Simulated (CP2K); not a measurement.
# C2H7AlO2 (SMILES CO[CH](O)[AlH2]), step by step

Wanted: a geometry optimisation (singlet C2H7AlO2, PM6), then energy and gradient (triplet C2H7AlO2, PM6), then a geometry optimisation (triplet C2H7AlO2, PM6) of C2H7AlO2. 

Program for the calculation: CP2K 2026.2.

2 further runs of the same task are left out: 1 that didn't finish, 1 set aside as unsound or not needed.

### 1 The structure to begin with

C2H7AlO2: 12 atoms, total charge 0, spin state singlet. As SMILES, `CO[CH](O)[AlH2]`. Geometry: a rough force-field guess. This is one conformer, not always the lowest. The run starts from this shape.

Bond lengths: C1–O2 1.430 Å, O2–C3 1.391 Å, C3–O4 1.372 Å, C3–Al5 2.010 Å, C1–H6 1.070 Å, C1–H7 1.078 Å, C1–H8 1.134 Å, C3–H9 1.176 Å, O4–H10 0.933 Å, Al5–H11 1.567 Å, Al5–H12 1.604 Å. Some angles: C1–O2–C3 107.7°, O2–C3–O4 115.0°, O2–C3–Al5 108.7°, O4–C3–Al5 107.0°, O2–C1–H6 111.6°, O2–C1–H7 111.3°, O2–C1–H8 103.0°, O2–C3–H9 110.2°, O4–C3–H9 110.6°, Al5–C3–H9 104.7°.

### 2 A geometry optimisation at PM6 (run 1)

The input, qs.inp:

```
&GLOBAL
  PROJECT qs
  RUN_TYPE GEO_OPT
  PRINT_LEVEL LOW
&END GLOBAL

&FORCE_EVAL
  METHOD QS
  &DFT
    &QS
      METHOD PM6
      EPS_DEFAULT 1.0E-10
      &SE
        &COULOMB
          CUTOFF [angstrom] 50
          RC_RANGE [angstrom] 0
        &END COULOMB
        &EXCHANGE
          CUTOFF [angstrom] 50
          RC_RANGE [angstrom] 0
        &END EXCHANGE
      &END SE
    &END QS
    &POISSON
      PERIODIC NONE
      POISSON_SOLVER ANALYTIC
    &END POISSON
    &SCF
      SCF_GUESS ATOMIC
      EPS_SCF 1.0E-07
      MAX_SCF 100
      ADDED_MOS 4
      &DIAGONALIZATION
        ALGORITHM STANDARD
      &END DIAGONALIZATION
      &MIXING
        METHOD DIRECT_P_MIXING
        ALPHA 0.4
      &END MIXING
    &END SCF
    &PRINT
      &MOMENTS
        PERIODIC F
        REFERENCE COM
        MAX_MOMENT 1
      &END MOMENTS
      &MULLIKEN OFF
      &END MULLIKEN
      &HIRSHFELD OFF
      &END HIRSHFELD
    &END PRINT
  &END DFT
  &SUBSYS
    &CELL
      ABC 20.9 20.5 20
      PERIODIC NONE
    &END CELL
    &COORD
      SCALED T
      C    0.42890191   0.44032683   0.55700500
      O    0.45017464   0.48710244   0.50887000
      C    0.50628947   0.46340000   0.48042500
      O    0.49788756   0.41549756   0.43332500
      Al   0.55203110   0.53751220   0.43522000
      H    0.45945215   0.43923415   0.59989500
      H    0.41937081   0.39378049   0.53401500
      H    0.38183493   0.46161951   0.57491500
      H    0.54163876   0.44580488   0.52243500
      H    0.53493062   0.39084878   0.42698000
      H    0.61816507   0.52633171   0.40010500
      H    0.52122727   0.60915122   0.43797000
    &END COORD
  &END SUBSYS
&END FORCE_EVAL

&MOTION
  &GEO_OPT
    OPTIMIZER LBFGS
    MAX_ITER 100
    MAX_FORCE 4.5E-04
    RMS_FORCE 3.0E-04
  &END GEO_OPT
  &PRINT
    &TRAJECTORY
      &EACH
        GEO_OPT 1
      &END EACH
    &END TRAJECTORY
    &FORCES ON
      &EACH
        GEO_OPT 1
      &END EACH
    &END FORCES
    &RESTART OFF
    &END RESTART
    &RESTART_HISTORY OFF
    &END RESTART_HISTORY
  &END PRINT
&END MOTION
```

Command:

```console
$ OMP_NUM_THREADS=1 cp2k.psmp -i qs.inp -o qs.out
```

The program printed:

```text
CP2K| version string:                                       CP2K version 2026.2
[...]
 GLOBAL| Method name                                                        CP2K
[...]
 GLOBAL| Run type                                                        GEO_OPT
[...]
                             - Atoms:                                         12
[...]
                             - Spherical basis functions:                     32
[...]
 Number of electrons:                                                         30
[...]
     1 P_Mix/Diag. 0.40E+00    0.0     0.72452855       -28.1655018165 -2.82E+01
[...]
  *** SCF run converged in    18 steps ***
[...]
 ENERGY| Total FORCE_EVAL ( QS ) energy [hartree]            -35.706848394760513
[...]
 OPT| Step number                                                              1
[...]
 OPT| Total energy [hartree]                                      -35.7186088064
[...]
 OPT| Step number                                                             90
[...]
 OPT| Total energy [hartree]                                      -35.7353609959
[...]
    10 DIIS/Diag.  0.50E-07    0.0     0.00000004       -35.7353641111 -8.53E-14
  *** SCF run converged in    10 steps ***
  Core-core repulsion energy [eV]:                           2238.15557630288004
  Core Hamiltonian energy [eV]:                             -1606.59773718044289
  Two-electron integral energy [eV]:                        -3207.93309840844222
  Electronic energy [eV]:                                   -3210.56428638466377
  Total energy [eV]:                                         -972.40871008178397
  Atomic reference energy [eV]:                               970.69726136559791
  Heat of formation [kcal/mol]:                               -39.46694810840749
[...]
 ENERGY| Total FORCE_EVAL ( QS ) energy [hartree]            -35.735364111130728
[...]
```

Run time: 2.9 s. Hardware: 1 thread of Intel Xeon 6975P-C (Granite Rapids), shared host; peak memory 0.19 GiB.

The path in brief:

```
step  energy from the first frame kept (eV)  largest force (eV/Å)
   1                                 0.0000                1.0109
   5                                -0.1173                0.5997
   9                                -0.1864                0.6696
  13                                -0.2319                0.3050
  17                                -0.2706                0.4132
  21                                -0.3083                0.1805
  25                                -0.3353                0.1229
  29                                -0.3395                0.0590
  33                                -0.3436                0.0701
  37                                -0.3479                0.0770
  41                                -0.3506                0.0916
  45                                -0.3528                0.0714
  49                                -0.3535                0.0431
  53                                -0.3548                0.1241
  57                                -0.3611                0.1872
  61                                -0.3762                0.5383
  65                                -0.4028                0.3614
  69                                -0.4285                0.1122
  73                                -0.4399                0.3783
  77                                -0.4468                0.0844
  81                                -0.4491                0.0668
  85                                -0.4535                0.0904
  89                                -0.4557                0.0690
  92                                -0.4559                0.0223
```

After the run. Bond lengths: C1–O2 1.446 Å, O2–C3 1.407 Å, C3–O4 1.419 Å, C3–Al5 1.974 Å, C1–H6 1.093 Å, C1–H7 1.093 Å, C1–H8 1.095 Å, C3–H9 1.102 Å, O4–H10 0.979 Å, Al5–H11 1.564 Å, Al5–H12 1.563 Å. Some angles: C1–O2–C3 116.3°, O2–C3–O4 110.3°, O2–C3–Al5 97.7°, O4–C3–Al5 109.4°, O2–C1–H6 109.8°, O2–C1–H7 110.2°, O2–C1–H8 102.9°, O2–C3–H9 115.8°, O4–C3–H9 104.9°, Al5–C3–H9 118.6°.

### 3 The triplet: energy and forces at PM6 (run 2)

The input, run.inp:

```
&GLOBAL
    PROJECT_NAME run
    RUN_TYPE ENERGY_FORCE
    PRINT_LEVEL MEDIUM
&END GLOBAL

&FORCE_EVAL
    METHOD QS
    &DFT
        MULTIPLICITY 3
        UNRESTRICTED_KOHN_SHAM T
        &QS
            METHOD PM6
            EPS_DEFAULT 1.0E-10
            &SE
                &COULOMB
                    CUTOFF [angstrom] 50
                    RC_RANGE [angstrom] 0
                &END COULOMB
                &EXCHANGE
                    CUTOFF [angstrom] 50
                    RC_RANGE [angstrom] 0
                &END EXCHANGE
            &END SE
        &END QS
        &POISSON
            PERIODIC NONE
            POISSON_SOLVER ANALYTIC
        &END POISSON
        &SCF
            SCF_GUESS ATOMIC
            EPS_SCF 1.0E-07
            MAX_SCF 150
            ADDED_MOS 8
            &DIAGONALIZATION
                ALGORITHM STANDARD
            &END DIAGONALIZATION
            &MIXING
                METHOD DIRECT_P_MIXING
                ALPHA 0.4
            &END MIXING
        &END SCF
        &PRINT
            &MOMENTS
                PERIODIC F
                REFERENCE COM
                MAX_MOMENT 1
            &END MOMENTS
            &MO ON
                ENERGIES T
                OCCUPATION_NUMBERS T
                NDIGITS 6
                &EACH
                    QS_SCF 0
                &END EACH
                ADD_LAST NUMERIC
            &END MO
            &HIRSHFELD OFF
            &END HIRSHFELD
        &END PRINT
    &END DFT
    &SUBSYS
        &CELL
            ABC 20.6 19.6 20.6
            PERIODIC NONE
        &END CELL
        &COORD
            SCALED T
            C    0.43316867   0.45737515   0.56883932
            O    0.46380192   0.50063954   0.52096578
            C    0.51917007   0.47384520   0.49018976
            O    0.50090371   0.42544459   0.44234874
            Al   0.54820027   0.55858679   0.44732709
            H    0.46442391   0.45280306   0.61148218
            H    0.42242342   0.40739077   0.54787587
            H    0.38850682   0.48513413   0.58041704
            H    0.55360080   0.44654730   0.52187699
            H    0.45912745   0.43726827   0.42262806
            H    0.61149318   0.59260923   0.47404257
            H    0.50781318   0.58571577   0.38851782
        &END COORD
    &END SUBSYS
    &PRINT
        &FORCES ON
        &END FORCES
    &END PRINT
&END FORCE_EVAL
```

Command:

```console
$ OMP_NUM_THREADS=1 cp2k.psmp run.inp > run.out
```

The program printed:

```text
CP2K| version string:                                       CP2K version 2026.2
[...]
 GLOBAL| Method name                                                        CP2K
[...]
 GLOBAL| Run type                                                   ENERGY_FORCE
[...]
                             - Atoms:                                         12
[...]
                             - Spherical basis functions:                     32
[...]
 Number of electrons:                                                         16
[...]
     1 P_Mix/Diag. 0.40E+00    0.0     0.36369025       -28.1951427681 -2.82E+01
[...]
    70 DIIS/Diag.  0.65E-07    0.0     0.00000010       -35.5850106940 -2.20E-13
  *** SCF run converged in    70 steps ***
  Core-core repulsion energy [eV]:                           2238.15544252399741
  Core Hamiltonian energy [eV]:                             -1590.30212028290862
  Two-electron integral energy [eV]:                        -3232.34141554766848
  Electronic energy [eV]:                                   -3206.47282805674286
  Total energy [eV]:                                         -968.31738553274533
  Atomic reference energy [eV]:                               970.69726136559791
  Heat of formation [kcal/mol]:                                54.88124482571001
[...]
 SE_DIPOLE| Moment [Debye]          1.08636791       2.81778417      -0.70285671
 SE_DIPOLE| Derivative [a.u.]       0.00000000       0.00000000       0.00000000
 ENERGY| Total FORCE_EVAL ( QS ) energy [hartree]            -35.585010693950586
[...]
```

Run time: 0.98 s. Hardware: 1 thread of Intel Xeon 6975P-C (Granite Rapids), shared host; peak memory 0.18 GiB.

### 4 The triplet: a geometry optimisation at PM6 (run 3)

The input, job.inp:

```
&GLOBAL
   PROJECT_NAME job
   RUN_TYPE GEO_OPT
   PRINT_LEVEL LOW
&END
&FORCE_EVAL
   METHOD Quickstep
   &DFT
      CHARGE 0
      MULTIPLICITY 3
      UNRESTRICTED_KOHN_SHAM T
      &QS
         METHOD PM6
         EPS_DEFAULT 1.0E-10
         &SE
            &COULOMB
               CUTOFF [angstrom] 50
               RC_RANGE [angstrom] 0
            &END
            &EXCHANGE
               CUTOFF [angstrom] 50
               RC_RANGE [angstrom] 0
            &END
         &END
      &END
      &POISSON
         PERIODIC NONE
         POISSON_SOLVER ANALYTIC
      &END
      &SCF
         SCF_GUESS ATOMIC
         EPS_SCF 1.0E-07
         MAX_SCF 150
         ADDED_MOS 8
         &DIAGONALIZATION
            ALGORITHM STANDARD
         &END
         &MIXING
            METHOD DIRECT_P_MIXING
            ALPHA 0.4
         &END
      &END
      &PRINT
         &MOMENTS
            PERIODIC F
            REFERENCE COM
            MAX_MOMENT 1
         &END
         &MULLIKEN OFF
         &END
         &HIRSHFELD OFF
         &END
      &END
   &END
   &SUBSYS
      &CELL
         ABC [angstrom] 20.6 19.6 20.6
         PERIODIC NONE
      &END
      &COORD
         SCALED T
         C    0.43316867   0.45737515   0.56883932
         O    0.46380192   0.50063954   0.52096578
         C    0.51917007   0.47384520   0.49018976
         O    0.50090371   0.42544459   0.44234874
         Al   0.54820027   0.55858679   0.44732709
         H    0.46442391   0.45280306   0.61148218
         H    0.42242342   0.40739077   0.54787587
         H    0.38850682   0.48513413   0.58041704
         H    0.55360080   0.44654730   0.52187699
         H    0.45912745   0.43726827   0.42262806
         H    0.61149318   0.59260923   0.47404257
         H    0.50781318   0.58571577   0.38851782
      &END
   &END
&END
&MOTION
   &GEO_OPT
      OPTIMIZER LBFGS
      MAX_ITER 100
      MAX_FORCE 4.5E-04
      RMS_FORCE 3.0E-04
   &END
   &PRINT
      &TRAJECTORY
         &EACH
            GEO_OPT 1
         &END
      &END
      &FORCES ON
         &EACH
            GEO_OPT 1
         &END
      &END
      &RESTART OFF
      &END
      &RESTART_HISTORY OFF
      &END
   &END
&END
```

Command:

```console
$ OMP_NUM_THREADS=1 cp2k.psmp job.inp > job.out
```

The program printed:

```text
CP2K| version string:                                       CP2K version 2026.2
 CP2K| Input file name                                                   job.inp

[... 244 lines left out ...]
 SE_DIPOLE| Moment [a.u.]           0.94917121       1.68672087      -0.39129128
[... 802 lines left out ...]
 OPT| Maximum step size is converged                                          NO
[... 631 lines left out ...]
 OPT| Convergence limit for maximum gradient                        0.0004500000
[... 573 lines left out ...]
  Step     Update method      Time    Convergence         Total energy    Change
[... 528 lines left out ...]
 write_final_structure: Done!
[... 27 lines left out ...]
 -------------------------------------------------------------------------------
```

It took 7.2 s on 1 thread of Intel Xeon 6975P-C (Granite Rapids), shared host; peak memory 0.18 GiB.

No converged result was reached.

### 5 Outcome

| quantity | value |
| --- | --- |
| run 1, PM6: total energy at the end | -35.73536 Eh |
| run 1, PM6: dipole moment | 1.08 D |
| run 1, PM6: heat of formation | -39.5 kcal/mol |
| triplet, run 2: total energy | -35.58501 Eh |
| triplet, run 2: dipole moment | 3.10 D |
| triplet, run 2: HOMO energy (highest over α and β) | -5.44 eV |
| triplet, run 2: LUMO energy (lowest over α and β) | -3.16 eV |
| triplet, run 2: heat of formation at this unrelaxed shape | 54.9 kcal/mol |
| triplet, run 2: largest force on an atom | 3.353 eV/Å |
| triplet, run 3 | no result (not converged) |

**Reading.** The optimisation (run 1, PM6) took 91 steps. 1 of the 3 runs did not end normally.
